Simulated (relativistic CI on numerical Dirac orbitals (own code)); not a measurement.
# Rg XL (Rg³⁹⁺): levels and lines

What are the lowest levels and the strongest lines of Rg³⁹⁺? One CI run answers it; runs with one setting changed show what the result hangs on.

The numbers are computed with relativistic CI on numerical Dirac orbitals (own code) version 4 (Dirac-Coulomb-Breit CI, KLI orbitals optimised for each configuration, model QED (radiative potential, 1s self-energy scaled to tabulated hydrogen-like ionisation energies)), except any that are marked as measured or tabulated.

**1. The atom as given**

| Quantity | Value |
| --- | --- |
| ion | Rg³⁹⁺ (Rg XL) |
| nuclear charge | 111 |
| electrons | 72 |
| isotope | A = 282 |
| first configuration typed | [Xe] 4f14 5d4 |

Outer shells as boxes (Hund's rule):

first configuration typed
```
[Xe] core
4f [↑↓][↑↓][↑↓][↑↓][↑↓][↑↓][↑↓]
5d [↑ ][↑ ][↑ ][↑ ][  ]
```

**2. CI with the chosen configurations**

The run's settings:

```ini
atom Rg  Z=111  charge=39  electrons=72
nucleus A=282  rms_radius_fm=6.0522
hamiltonian dirac-coulomb  breit=on  qed=on  c_scale=1
orbitals kli  potential=per-configuration
slater_scale 1
correlation none
mixing on
configurations
  [Xe] 4f14 5d4
  [Xe] 4f14 5d3 5f
  [Kr] 4d10 4f14 5s2 5p5 5d5
  [Xe] 4f14 5d3 5g
  [Xe] 4f14 5d3 6s
  [Kr] 4d10 4f14 5s 5p6 5d5
  [Xe] 4f14 5d2 5f 6s
  [Xe] 4f14 5d3 6p
  [Kr] 4d10 4f14 5s 5p6 5d4 5f
  [Xe] 4f14 5d2 6s 6p
  [Xe] 4f14 5d3 6d
  [Xe] 4f14 5d2 6s2
  [Xe] 4f14 5d 5f 6s2
  [Xe] 4f14 5d 5g 6s2
  [Xe] 4f14 5d 6s2 6p
  [Kr] 4d10 4f14 5p6 5d6
  [Kr] 4d10 4f14 5p5 5d7
end
```

Command:

```
> python run_levels.py task.json out
```

The settings of every run stand in task.json; they run in order.

Results of the run (chosen fields of its result record, rounded):

```text
status: converged
levels [i, E_cm, J2, conf, term, w_term, jj, w_jj, g, tau_s, A_per_gI_MHz, B_per_Q_MHz]:
  - [0, 0, 0, "5s2 5p6 5d4", "3P", 0.6121, "5d3/2^4", 0.9947, "-", "-", "-", "-"]
  - [1, 277892.98, 2, "5s2 5p6 5d4", "5D", 0.5413, "5d3/2^3 5d5/2", 0.9956, 1.497, 1.998e-06, -4895, 5640]
  - [2, 313803.12, 8, "5s2 5p6 5d4", "3F", 0.2738, "5d3/2^3 5d5/2", 0.9949, 1.057, "-", 2.286e+04, -4102]
  - [3, 321721.28, 4, "5s2 5p6 5d4", "5D", 0.2569, "5d3/2^3 5d5/2", 0.9806, 1.181, 0.000312, 1.535e+04, 2.773e+04]
  - [4, 329866.77, 6, "5s2 5p6 5d4", "3F", 0.314, "5d3/2^3 5d5/2", 0.9856, 1.1, 0.02945, 2.069e+04, 2.1e+04]
  - [5, 579295.42, 4, "5s2 5p6 5d4", "5D", 0.5934, "5d3/2^2 5d5/2^2", 0.985, 1.336, 1.2e-06, 2777, 1.264e+04]
  - [6, 580031.95, 0, "5s2 5p6 5d4", "5D", 0.676, "5d3/2^2 5d5/2^2", 0.9924, "-", 9.056e-07, "-", "-"]
  - [7, 591010.69, 8, "5s2 5p6 5d4", "3H", 0.4046, "5d3/2^2 5d5/2^2", 0.9938, 1.139, 1.982e-06, 1.796e+04, -1.353e+04]
  - [8, 594098.07, 6, "5s2 5p6 5d4", "5D", 0.4788, "5d3/2^2 5d5/2^2", 0.9802, 1.196, 1.994e-06, 1.359e+04, 4294]
  - [9, 606891.57, 10, "5s2 5p6 5d4", "3H", 0.6568, "5d3/2^2 5d5/2^2", 0.9991, 1.086, 4.084e-06, 2.032e+04, 1.775e+04]
  - [10, 617456.17, 12, "5s2 5p6 5d4", "1I", 0.5587, "5d3/2^2 5d5/2^2", 0.9977, 1.069, 0.001999, 2.187e+04, 2.29e+04]
  - [11, 618220.55, 2, "5s2 5p6 5d4", "3D", 0.4556, "5d3/2^2 5d5/2^2", 0.9869, 1.039, 2.201e-06, 2.524e+04, 4542]
  - [12, 625879.45, 6, "5s2 5p6 5d4", "3F", 0.4498, "5d3/2^2 5d5/2^2", 0.9921, 1.051, 3.184e-06, 2.414e+04, 3519]
  - [13, 631117.02, 8, "5s2 5p6 5d4", "3G", 0.5113, "5d3/2^2 5d5/2^2", 0.9935, 1.036, 9.998e-06, 2.354e+04, -2696]
  - [14, 633776.72, 4, "5s2 5p6 5d4", "3F", 0.3414, "5d3/2^2 5d5/2^2", 0.9902, 1.071, 6.502e-06, 2.162e+04, 1.266e+04]
  - [15, 668072.63, 4, "5s2 5p6 5d4", "3F", 0.5412, "5d3/2^2 5d5/2^2", 0.9906, 0.9664, 1.892e-06, 2.931e+04, -5371]
  - [16, 681949.65, 8, "5s2 5p6 5d4", "3F", 0.6432, "5d3/2^2 5d5/2^2", 0.9918, 1.176, 6.781e-06, 1.552e+04, 3.661e+04]
  - [17, 716464.83, 4, "5s2 5p6 5d4", "1D", 0.5083, "5d3/2^2 5d5/2^2", 0.9806, 1.09, 2.957e-05, 2.166e+04, -1.672e+04]
  - [18, 763265.29, 0, "5s2 5p6 5d4", "1S", 0.5554, "5d3/2^2 5d5/2^2", 0.9597, "-", 7.109e-06, "-", "-"]
  - [19, 893597.18, 8, "5s2 5p6 5d4", "5D", 0.4271, "5d3/2 5d5/2^3", 0.9877, 1.184, 9.997e-07, 1.395e+04, -2.61e+04]
  - [20, 895675.57, 6, "5s2 5p6 5d4", "3F", 0.3924, "5d3/2 5d5/2^3", 0.9898, 1.232, 8.984e-07, 9575, 5356]
  - [21, 908826.85, 2, "5s2 5p6 5d4", "3D", 0.4365, "5d3/2 5d5/2^3", 0.9906, 1.059, 7.458e-07, 1.816e+04, 7093]
  - [22, 916409.81, 10, "5s2 5p6 5d4", "3G", 0.6567, "5d3/2 5d5/2^3", 0.999, 1.139, 1.78e-06, 1.739e+04, -1.581e+04]
  - [23, 919590.83, 12, "5s2 5p6 5d4", "3H", 0.5588, "5d3/2 5d5/2^3", 0.9977, 1.089, 2.161e-06, 1.996e+04, 3.296e+04]
  - [24, 935461.11, 4, "5s2 5p6 5d4", "3F", 0.4503, "5d3/2 5d5/2^3", 0.9862, 1.057, 1.174e-06, 2.309e+04, 1.604e+04]
  - [25, 941571.4, 6, "5s2 5p6 5d4", "3D", 0.3656, "5d3/2 5d5/2^3", 0.9941, 1.088, 1.545e-06, 2.035e+04, 7183]
  - [26, 959600.67, 0, "5s2 5p6 5d4", "1S", 0.6642, "5d3/2 5d5/2^3", 0.9479, "-", 1.969e-06, "-", "-"]
  - [27, 978967.69, 2, "5s2 5p6 5d4", "3P", 0.8622, "5d3/2 5d5/2^3", 0.9939, 1.39, 1.302e-06, 3482, -1.545e+04]
  - [28, 981009.06, 6, "5s2 5p6 5d4", "3F", 0.6263, "5d3/2 5d5/2^3", 0.9983, 1.06, 1.782e-06, 2.193e+04, 2.945e+04]
  - [29, 984005.45, 8, "5s2 5p6 5d4", "1G", 0.6116, "5d3/2 5d5/2^3", 0.9907, 1.055, 1.73e-06, 2.228e+04, 3.14e+04]
  - [30, 991019.63, 4, "5s2 5p6 5d4", "1D", 0.5303, "5d3/2 5d5/2^3", 0.9665, 1.122, 1.82e-06, 1.858e+04, -4.059e+04]
  - [31, 1224905.4, 8, "5s2 5p6 5d4", "3F", 0.4519, "5d5/2^4", 0.9927, 1.175, 7.378e-07, 1.392e+04, -2.434e+04]
  - [32, 1248533.7, 4, "5s2 5p6 5d4", "1D", 0.29, "5d5/2^4", 0.9839, 1.145, 7.238e-07, 1.424e+04, 1.81e+04]
  - [33, 1313502.3, 0, "5s2 5p6 5d4", "3P", 0.5791, "5d5/2^4", 0.9734, "-", 6.249e-07, "-", "-"]
  - [34, 1598055.6, 8, "5s2 5p5 5d5", "3F*", 0.2856, "5p3/2^3 5d5/2", 0.9579, 1.313, 6.355e-11, 3.764e+04, -1.545e+05]
  - "... 165 more rows left out ..."
lines, the strongest and those to the lowest levels [upper, lower, type, S_au, A_per_s, branching]:
  - [1, 0, "M1", 2.594, 5.005e+05, 1]
  - [3, 0, "E2", 0.02944, 2273, 0.7091]
  - [5, 1, "M1", 4.637, 6.849e+05, 0.8218]
  - [6, 1, "M1", 1.484, 1.104e+06, 1]
  - [7, 2, "M1", 7.069, 4.513e+05, 0.8947]
  - [9, 2, "M1", 3.955, 2.442e+05, 0.9971]
  - [12, 2, "M1", 1.99, 2.331e+05, 0.7421]
  - [14, 1, "M1", 0.06703, 1.63e+04, 0.106]
  - [17, 0, "E2", 0.0004567, 1931, 0.05711]
  - [18, 1, "M1", 0.03753, 1.158e+05, 0.8229]
  - [80, 0, "E1", 1.104, 7.566e+12, 0.9988]
  - [181, 1, "E1", 0.7791, 5.193e+12, 0.8841]
  - [184, 1, "E1", 0.5947, 2.4e+12, 0.5019]
  - [187, 9, "E1", 0.753, 8.504e+11, 0.337]
  - [187, 10, "E1", 1.009, 1.12e+12, 0.4439]
  - [191, 2, "E1", 2.314, 5.068e+12, 0.8878]
  - [196, 3, "E1", 0.4816, 3.206e+12, 0.6206]
  - [198, 2, "E1", 1.846, 3.42e+12, 0.8937]
n_levels_all: 2221
total_energy [Ha]: -45300.936415
configurations [conf, odd, states, E_av_cm, breit_Ha, qed_Ha, corr_Ha]:
  - ["5s2 5p6 5d4", 0, 210, 753422, 76.5, 55.07, "-"]
  - ["5s2 5p6 5d3 5f", 1, 1680, 2.60093e+06, 76.47, 55.07, "-"]
  - ["5s2 5p5 5d5", 1, 1512, 2.94424e+06, 76.44, 55.05, "-"]
  - ["5s2 5p6 5d3 5g", 0, 2160, 4.30182e+06, 76.45, 55.07, "-"]
  - ["5s2 5p6 5d3 6s", 0, 240, 3.07006e+06, 76.5, 55.1, "-"]
  - ["5s 5p6 5d5", 0, 504, 5.15625e+06, 76.44, 54.99, "-"]
  - ["5s2 5p6 5d2 5f 6s", 1, 1260, 4.92769e+06, 76.47, 55.1, "-"]
  - ["5s2 5p6 5d3 6p", 1, 720, 4.05571e+06, 76.5, 55.08, "-"]
  - ["5s 5p6 5d4 5f", 1, 5880, 6.993e+06, 76.41, 54.99, "-"]
  - ["5s2 5p6 5d2 6s 6p", 1, 540, 6.38506e+06, 76.51, 55.11, "-"]
  - ["5s2 5p6 5d3 6d", 0, 1200, 5.08388e+06, 76.48, 55.07, "-"]
  - ["5s2 5p6 5d2 6s2", 0, 45, 5.4209e+06, 76.51, 55.14, "-"]
  - ["5s2 5p6 5d 5f 6s2", 1, 140, 7.28863e+06, 76.48, 55.14, "-"]
  - ["5s2 5p6 5d 5g 6s2", 0, 180, 8.97831e+06, 76.46, 55.14, "-"]
  - "... 3 more rows left out ..."
radial 5s2 5p6 5d4 [Ha, bohr]: {"<r^-3>(5d)": 270.15, "<r^1>(5d)": 0.52924, "<r^2>(5d)": 0.31535, "<r^4>(5d)": 0.13746, "F2(5d,5d)": 0.88859, "F4(5d,5d)": 0.61641, "zeta(5d)": 0.55657}
radial 5s2 5p6 5d3 5f [Ha, bohr]: {"<r^-3>(5d)": 270.27, "<r^1>(5d)": 0.52922, "<r^2>(5d)": 0.31533, "<r^4>(5d)": 0.13748, "F2(5d,5d)": 0.88854, "F4(5d,5d)": 0.61634, "zeta(5d)": 0.5575, "<r^-3>(5f)": 54.32, "<r^1>(5f)": 0.55258, "<r^2>(5f)": 0.34638, "<r^4>(5f)": 0.17102, "<r^6>(5f)": 0.1085, "F2(5d,5f)": 0.85638, "F4(5d,5f)": 0.5881, "G1(5d,5f)": 1.0512, "G3(5d,5f)": 0.68166, "G5(5d,5f)": 0.50164, "zeta(5f)": 0.10407}
ionisation_energy [eV]: 1429.38
```

Wall time 3.6 s (1 thread of Arm Neoverse N1, shared host).

The same levels in spectroscopic notation (° marks odd parity):

```csv
level,energy (cm⁻¹),LS purity (%),jj purity (%),radiative lifetime (s)
5d4 [5d3/2^4] J=0,0.0,61,99,-
5d4 [5d3/2^3 5d5/2] J=1,277893,54,100,2e-06
5d4 [5d3/2^3 5d5/2] J=4,313803,27,99,-
5d4 [5d3/2^3 5d5/2] J=2,321721,26,98,0.00031
5d4 [5d3/2^3 5d5/2] J=3,329867,31,99,0.029
5d4 [5d3/2^2 5d5/2^2] J=2,579295,59,98,1.2e-06
5d4 [5d3/2^2 5d5/2^2] J=0,580032,68,99,9.1e-07
5d4 [5d3/2^2 5d5/2^2] J=4,591011,40,99,2e-06
5d4 [5d3/2^2 5d5/2^2] J=3,594098,48,98,2e-06
5d4 [5d3/2^2 5d5/2^2] J=5,606892,66,100,4.1e-06
5d4 [5d3/2^2 5d5/2^2] J=6,617456,56,100,0.002
5d4 [5d3/2^2 5d5/2^2] J=1,618221,46,99,2.2e-06
5d4 [5d3/2^2 5d5/2^2] J=3 (ii),625879,45,99,3.2e-06
5d4 [5d3/2^2 5d5/2^2] J=4 (ii),631117,51,99,1e-05
```

Where the configurations lie:

```csv
configuration,levels among the lowest 60,parity,lowest (eV),highest (eV)
5d4,34,even,0.00,162.85
5p5 5d5,23,odd,198.13,244.67
5d3 5f,3,odd,236.03,241.14
```

Strongest E1 lines among the lowest 200 of 2221 levels, by gA:

```csv
upper,lower,wavelength (nm),A (1/s)
5d3 5f [5d3/2^2 5d5/2 5f5/2] J=4° (iv),5d4 [5d3/2^3 5d5/2] J=4,4.684,5.07e+12
5d3 5f 3H°5 + 3I° (iii),5d4 [5d3/2^3 5d5/2] J=4,4.633,3.42e+12
5d3 5f [5d3/2^3 5f5/2] J=1°,5d4 [5d3/2^4] J=0,4.620,7.57e+12
5d3 5f [5d3/2^2 5d5/2 5f5/2] J=1° (iii),5d4 [5d3/2^3 5d5/2] J=1,4.662,5.19e+12
5d3 5f [5d3/2^2 5d5/2 5f7/2] J=5° (iv),5d4 [5d3/2^2 5d5/2^2] J=6,5.495,1.12e+12
5d3 5f [5d3/2^2 5d5/2 5f5/2] J=2° (v),5d4 [5d3/2^3 5d5/2] J=1,4.648,2.4e+12
5d3 5f [5d3/2^2 5d5/2 5f5/2] J=1° (iv),5d4 [5d3/2^3 5d5/2] J=2,4.664,3.21e+12
5d3 5f [5d3/2^2 5d5/2 5f7/2] J=5° (iv),5d4 [5d3/2^2 5d5/2^2] J=5,5.464,8.5e+11
5d3 5f [5d3/2^2 5d5/2 5f7/2] J=7° (ii),5d4 [5d3/2^2 5d5/2^2] J=6,5.627,5.71e+11
5d3 5f [5d3/2^2 5d5/2 5f5/2] J=2° (v),5d4 [5d3/2^3 5d5/2] J=3,4.763,1.7e+12
```

(Continued in part 2 of 2.)
